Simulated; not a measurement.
**TiO: is there a lower state than plain starts find?**

Aim: test whether TiO has a self-consistent state below the best one that plain SCF starts reached, by the runs listed below. We look at TiO: the coordinates of a database entry, unrelaxed (space group P-6m2, primitive cell doubled), with 4 atoms per cell. Source: COD entry 2002690.

Method: DFT LDA, PAW, plane waves, scalar-relativistic.

## 1. The starting structure

The structure is hexagonal, space group P-6m2 (No. 187). The conventional cell has a = 3.031 Å, b = 3.031 Å, c = 3.238 Å, α = 90.00°, β = 90.00°, γ = 120.00°. Ti (site symmetry -6m2) has 6 O at 2.38 Å as nearest neighbours. O (site symmetry -6m2) has 6 Ti at 2.38 Å as nearest neighbours.

Structure file:

```xyz
4
Lattice="-1.5155 -2.6249 0.0000 -4.5465 2.6249 0.0000 0.0000 0.0000 -3.2377" Properties=species:S:1:pos:R:3 pbc="T T T"
Ti   -1.5155    0.8750    0.0000
Ti   -4.5465    0.8750    0.0000
O     0.0000    0.0000   -1.6188
O    -3.0310    0.0000   -1.6188
```

Labels such as O4 number the atoms in the order of the input file.

Known so far: 8 plain starts ended in 1 state. The lowest came from “opposed moments +-, plain SCF [Ti1 1.00, Ti2 -1.00 μB]”: non-magnetic, no gap on the k-mesh, free energy -6013.9133 eV.

Runs to come: parallel moments, default search for lower states; opposed moments +-, default search for lower states; the moments typed in its input, symmetry off, plain SCF; the moments typed in its input, standard search for lower states.

A plain SCF has the search for lower states switched off and ends at the first converged state. The default search runs further SCF cycles only where the state itself hints at a lower one. The standard and full searches may also try other magnetic orders and fillings, and need not reach the lowest state. With a search on, the program may also reshape the start on open shells. Ends within 0.2 meV/atom and 0.1 μB count as one state.

Moments by site are taken inside atomic spheres; the rest lies between them.

## 2. Parallel moments, default search for lower states

Input file input.yaml:

```yaml
crystal:
  lattice:
    - [-1.51549935, -2.62492187, 0.0]
    - [-4.54649805, 2.62492187, 0.0]
    - [0.0, 0.0, -3.2377]
  atoms:
    - { symbol: Ti, position: [0.0, 0.33333333, 0.0], spin: 1.0 }
    - { symbol: Ti, position: [0.5, 0.83333333, 0.0], spin: 1.0 }
    - { symbol: O, position: [0.0, 0.0, 0.5] }
    - { symbol: O, position: [0.5, 0.5, 0.5] }
magnetization:
  spin_polarized: true
hamiltonian:
  xc: lda
  pseudopotentials: { kind: paw }
basis:
  ecutwfc: 420
kpoints:
  mp_grid: { grid: [6, 4, 6] }
scf:
  occupations: { method: fermi_dirac, width: 0.02 }
output:
  forces: true
  stress: true
```

What it wrote, shortened:

```text
[...]
Pseudopotentials: kind: paw
Pseudopotential: Ti, paw, valence charge 12, recommended cutoff 420 eV (normal), Ti.paw
Pseudopotential: O, paw, valence charge 6, recommended cutoff 420 eV (normal), O.paw
Functional definition: SPW92
[...]
Crystal: 4 atoms, lattice volume = 51.519 Å³
Basis set: ecut = 420 eV, 1005 PW (Γ)
Bands: 23, of which v1, the nominal top of the filled ones, is band 18 counted from 1 (17 counted from 0)
Symmetry: 8 space group operations
Space group: P-6m2 (ITA 187), of the structure as read, at distance tolerance 3.7e-5 Å
Magnetic group: BNS 187.209 (UNI 1439), of the structure as read, at distance tolerance 3.7e-5 Å
k-points: 48 of 144 (time reversal used)
[...]
Starting moments: Σ|m| = 2 μB on 2 of 4 sites
[...]
SCF iter   1: F=—  HF=-6013.928010 eV  |F-HF|=—  |Δ(HF+E_count)|=         —  Δρ=9.63e-2 (↑7.59e-2 ↓9.63e-2)  dr2=1.30e1  dr2_m=7.68e-1  M=0.030 μB ∫|m|=0.378 μB  β_m=0.30  ethr=3.10e-3  ⟨swp⟩=4.6  Hψ=7875  notcnv=0
[...]
SCF iter  11: F=-6013.913339 eV  HF=-6013.913339 eV  |F-HF|=8.63e-10  |Δ(HF+E_count)|=   5.43e-9  Δρ=8.10e-7 (↑7.85e-7 ↓8.10e-7)  dr2=9.11e-10  dr2_m=9.77e-12  M=0.000 μB ∫|m|=0.000 μB  ethr=2.60e-11  ⟨swp⟩=3.2  Hψ=7625  notcnv=0
[...]
WARN: the starting moments were not kept: the SCF closed with an absolute magnetisation of 2.8e-6 μB, where they sum to 2 μB in size (2 sites). That is at most 0.1 of that sum. Measured as dr2_m measures the in/out step, that magnetisation stands 1.4e-12 eV from none, at or under the [...]
SCF converged after 11 iterations
Magnetization: 0.0000 μB (18.0000 up, 18.0000 down)
Absolute magnetization: 0.0000 μB (∫|ρ↑−ρ↓|, with the PAW one-centre terms)
Spin contamination: 0.0000 ħ² per cell (⟨S²⟩ above its minimum at these occupations)
Per-site moments (μB) at R_I (Å): [(-1.3342046779285842e-8, 0.983359940134973), (-1.3342047033583895e-8, 0.9833599401349732), (-1.6139901582235102e-7, 0.983359940134973), (-1.61399015741837e-7, 0.9833599401349732)]
Free energy (F): -6013.913339 eV
[...]
E sigma→0 (E₀):  -6013.913034 eV
Entropy (-TS):   -0.000609 eV (-0.152 meV/atom)
Fermi energy:    11.515993 eV
[... 27 lines left out: energy terms, forces, stress ...]
```

Wall time 5.6 s (2 threads of an x86-64 CPU, shared host); peak memory 0.49 GiB.

This is the state of step 1 again (non-magnetic), after 11 iterations.

## 3. Opposed moments +-, default search for lower states

Edit input.yaml of step 2 so:

```diff
@@ -7,3 +7,3 @@
     - { symbol: Ti, position: [0.0, 0.33333333, 0.0], spin: 1.0 }
-    - { symbol: Ti, position: [0.5, 0.83333333, 0.0], spin: 1.0 }
+    - { symbol: Ti, position: [0.5, 0.83333333, 0.0], spin: -1.0 }
     - { symbol: O, position: [0.0, 0.0, 0.5] }
```

What it wrote, shortened:

```text
[... 10 lines as in an earlier run ...]
Symmetry: 4 space group operations
Space group: Pmm2 (ITA 25), of the structure as read, at distance tolerance 3.7e-5 Å
Magnetic group: BNS 25.64 (UNI 162), of the structure as read, at distance tolerance 3.7e-5 Å
[... 9 lines as in an earlier run ...]
Starting moments: Σ|m| = 2 μB on 2 of 4 sites
Starting magnetic order: antiferromagnet; a translation exchanges its spin sublattices: spin-degenerate at every k-point
[... 2 lines as in an earlier run ...]
spin-down is spin-up translated by (0.5, 0.5, 0): one eigenproblem is solved per k-point and the antiferromagnetic symmetry of the starting moments is kept exactly by this SCF (crystal.symmetry.spin_inversion_symmetry: false solves both channels; [...]
SCF iter   1: F=—  HF=-6014.085883 eV  |F-HF|=—  |Δ(HF+E_count)|=         —  Δρ=8.48e-2 (↑8.48e-2 ↓8.48e-2)  dr2=1.23e1  dr2_m=7.20e-1  M=0.000 μB ∫|m|=0.260 μB  β_m=0.30  ethr=3.10e-3  ⟨swp⟩=4.8  Hψ=3974  notcnv=0
[...]
SCF iter  12: F=-6013.913339 eV  HF=-6013.913339 eV  |F-HF|=6.37e-12  |Δ(HF+E_count)|=  9.91e-11  Δρ=1.51e-7 (↑1.51e-7 ↓1.51e-7)  dr2=1.20e-11  dr2_m=6.08e-12  M=0.000 μB ∫|m|=0.000 μB  ethr=1.43e-12  ⟨swp⟩=3.2  Hψ=3694  notcnv=0
[...]
WARN: the starting moments were not kept: the SCF closed with an absolute magnetisation of 3.5e-6 μB, where they sum to 2 μB in size (2 sites). That is at most 0.1 of that sum. Measured as dr2_m measures the in/out step, that magnetisation stands 2.9e-12 eV from none, at or under the [...]
SCF converged after 12 iterations
Magnetization: 0.0000 μB (18.0000 up, 18.0000 down)
Absolute magnetization: 0.0000 μB (∫|ρ↑−ρ↓|, with the PAW one-centre terms)
Spin contamination: 0.0000 ħ² per cell (⟨S²⟩ above its minimum at these occupations)
Per-site moments (μB) at R_I (Å): [(-1.0039758377132934e-6, 0.983359940134973), (1.0039758377132934e-6, 0.9833599401349732), (4.115363699476454e-7, 0.983359940134973), (-4.115363699476454e-7, 0.9833599401349732)]
Free energy (F): -6013.913339 eV
[...]
E sigma→0 (E₀):  -6013.913034 eV
Entropy (-TS):   -0.000609 eV (-0.152 meV/atom)
Fermi energy:    11.516006 eV
[... 32 lines left out: energy terms, forces, stress, bands ...]
```

It took 8.6 s on 2 threads of an x86-64 CPU, shared host; peak memory 0.51 GiB.

This is the state of step 1 again (non-magnetic), after 12 iterations.

## 4. The moments typed in its input, symmetry off, plain SCF

Edit input.yaml of step 3 so:

```diff
@@ -10,2 +10,3 @@
     - { symbol: O, position: [0.5, 0.5, 0.5] }
+  symmetry: { detect: false, time_reversal: true }
 magnetization:
@@ -21,2 +22,3 @@
   occupations: { method: fermi_dirac, width: 0.02 }
+  lower_state_search: "off"
 output:
```

What it wrote, shortened:

```text
[... 10 lines as in an earlier run ...]
Symmetry: 1 space group operations
k-points: 76 of 144 (time reversal used)
[... 8 lines as in an earlier run ...]
Starting moments: Σ|m| = 2 μB on 2 of 4 sites
[... 2 lines as in an earlier run ...]
SCF iter   1: F=—  HF=-6016.239216 eV  |F-HF|=—  |Δ(HF+E_count)|=         —  Δρ=9.37e-2 (↑9.37e-2 ↓9.37e-2)  dr2=1.86e1  dr2_m=3.54e-1  M=0.000 μB ∫|m|=1.208 μB  β_m=0.30  ethr=3.10e-3  ⟨swp⟩=4.7  Hψ=12580  notcnv=0
[...]
spin=Collinear: Kerker preconditioning applied to the charge; magnetization (m = ρ↑ − ρ↓) channel mixes plain (no charge-response kernel on spin).
[...]
spin-set hold released at iteration 7 (site moments contracting): the magnetisation degrees of freedom join the quasi-Newton model from the next iteration; the mixer history was flushed
[...]
SCF iter  21: F=-6013.913339 eV  HF=-6013.913339 eV  |F-HF|=1.09e-10  |Δ(HF+E_count)|=  1.38e-10  Δρ=2.42e-7 (↑2.42e-7 ↓2.36e-7)  dr2=1.19e-10  dr2_m=2.12e-12  M=-0.000 μB ∫|m|=0.000 μB  ethr=1.00e-12  ⟨swp⟩=1.0  Hψ=8793  notcnv=0
WARN: the starting moments were not kept: the SCF closed with an absolute magnetisation of 1.2e-6 μB, where they sum to 2 μB in size (2 sites). That is at most 0.1 of that sum. Measured as dr2_m measures the in/out step, that magnetisation stands 3.5e-13 eV from none, at or under the [...]
SCF converged after 21 iterations
Magnetization: -0.0000 μB (18.0000 up, 18.0000 down)
Absolute magnetization: 0.0000 μB (∫|ρ↑−ρ↓|, with the PAW one-centre terms)
Spin contamination: 0.0000 ħ² per cell (⟨S²⟩ above its minimum at these occupations)
Per-site moments (μB) at R_I (Å): [(-1.3399132889705538e-7, 0.983359940134973), (1.1851448060067043e-7, 0.983359940134973), (1.9874747289518054e-7, 0.983359940134973), (-2.212789528837876e-7, 0.983359940134973)]
Free energy (F): -6013.913339 eV
[...]
E sigma→0 (E₀):  -6013.913034 eV
Entropy (-TS):   -0.000609 eV (-0.152 meV/atom)
Fermi energy:    11.516008 eV
[... 27 lines left out: energy terms, forces, stress ...]
```

Wall time 17 s (2 threads of an x86-64 CPU, shared host); peak memory 0.52 GiB.

This is the state of step 1 again (non-magnetic), after 21 iterations.

## 5. The moments typed in its input, standard search for lower states

Edit input.yaml of step 4 so:

```diff
@@ -10,3 +10,2 @@
     - { symbol: O, position: [0.5, 0.5, 0.5] }
-  symmetry: { detect: false, time_reversal: true }
 magnetization:
@@ -22,3 +21,3 @@
   occupations: { method: fermi_dirac, width: 0.02 }
-  lower_state_search: "off"
+  lower_state_search: standard
 output:
```

What it wrote, shortened:

```text
the run goes by scf.lower_state_search standard: where its kind and settings allow, a search for a lower-energy state can add stability tests and further SCF calculations, which can take several times, in some runs tens of times, as long as the SCF (see the manual's entry of the key); [...]
[... 22 lines as in an earlier run ...]
Starting moments: Σ|m| = 2 μB on 2 of 4 sites
Starting magnetic order: antiferromagnet; a translation exchanges its spin sublattices: spin-degenerate at every k-point
[... 3 lines as in an earlier run ...]
SCF iter   1: F=—  HF=-6014.085883 eV  |F-HF|=—  |Δ(HF+E_count)|=         —  Δρ=8.48e-2 (↑8.48e-2 ↓8.48e-2)  dr2=1.23e1  dr2_m=7.20e-1  M=0.000 μB ∫|m|=0.260 μB  β_m=0.30  ethr=3.10e-3  ⟨swp⟩=4.8  Hψ=3974  notcnv=0
[...]
SCF iter  12: F=-6013.913339 eV  HF=-6013.913339 eV  |F-HF|=6.37e-12  |Δ(HF+E_count)|=  9.91e-11  Δρ=1.51e-7 (↑1.51e-7 ↓1.51e-7)  dr2=1.20e-11  dr2_m=6.08e-12  M=0.000 μB ∫|m|=0.000 μB  ethr=1.43e-12  ⟨swp⟩=3.2  Hψ=3694  notcnv=0
[...]
[... 1 line as in an earlier run ...]
SCF converged after 12 iterations
Magnetization: 0.0000 μB (18.0000 up, 18.0000 down)
Absolute magnetization: 0.0000 μB (∫|ρ↑−ρ↓|, with the PAW one-centre terms)
Spin contamination: 0.0000 ħ² per cell (⟨S²⟩ above its minimum at these occupations)
Per-site moments (μB) at R_I (Å): [(-1.0039758377132934e-6, 0.983359940134973), (1.0039758377132934e-6, 0.9833599401349732), (4.115363699476454e-7, 0.983359940134973), (-4.115363699476454e-7, 0.9833599401349732)]
Free energy (F): -6013.913339 eV
[...]
E sigma→0 (E₀):  -6013.913034 eV
Entropy (-TS):   -0.000609 eV (-0.152 meV/atom)
Fermi energy:    11.516006 eV
[... 32 lines left out: energy terms, forces, stress, bands ...]
```

Wall time 11 s (2 threads of an x86-64 CPU, shared host); peak memory 0.51 GiB.

Nothing new: the 12 iterations lead to the state found in step 1 (non-magnetic).

## 6. The runs side by side

```
step  iterations  state  moments of Ti1 Ti2 (μB)  total (μB)  gap (eV)  pressure (GPa)  above lowest (meV/atom)
   1          17      1                0.00 0.00        0.00      none           -45.1                      0.0
   2          11      1                0.00 0.00        0.00      none           -45.1                      0.0
   3          12      1                0.00 0.00        0.00      none           -45.1                      0.0
   4          21      1                0.00 0.00        0.00      none           -45.1                      0.0
   5          12      1                0.00 0.00        0.00      none           -45.1                      0.0
```

States are numbered from the lowest. Starts by step: 2 parallel moments, default search for lower states; 3 opposed moments +-, default search for lower states; 4 the moments typed in its input, symmetry off, plain SCF; 5 the moments typed in its input, standard search for lower states. Step 1 is the best of the earlier plain starts.

The 4 runs of this session took 43 s in all, from 5.6 s to 17 s each.

Decimal logarithm of the largest residual (eV) by iteration, counted through all cycles of a run:

```
iteration  step 2  step 3  step 4  step 5
        1     1.1     1.1     1.3     1.1
        2     0.6     0.5    -0.3     0.5
        3    -0.5    -0.7    -0.7    -0.7
        4    -0.4    -0.5    -0.9    -0.5
        5    -1.3    -1.5    -1.1    -1.5
        6    -2.5    -2.9    -1.2    -2.9
        8    -4.2    -4.1    -1.5    -4.1
       10    -8.0    -8.1    -2.2    -8.1
       12       -   -10.9    -3.0   -10.9
       14       -       -    -6.3       -
       16       -       -    -7.0       -
       17       -       -    -6.5       -
       19       -       -    -8.8       -
       21       -       -    -9.9       -
```

## 7. Outcome

```
         quantity                                                      value
  distinct states  1 from 5 converged runs, the best start of step 1 counted
     lowest state                                               non-magnetic
     total moment                                           0.00 μB per cell
gap on the k-mesh                                                       none
         pressure                                                  -45.1 GPa
    largest force                                                 0.000 eV/Å
```

No run goes below the best plain start. 5 runs converged, all to one state. The search isn't exhaustive: larger magnetic cells and non-collinear orders weren't tried. Forces or pressure are large in this cell, so the entry is far from the computed equilibrium and may be faulty or of a sample under other conditions. A semilocal functional without U tends to delocalise d and f electrons, and can give a metal where the real compound is an insulator.
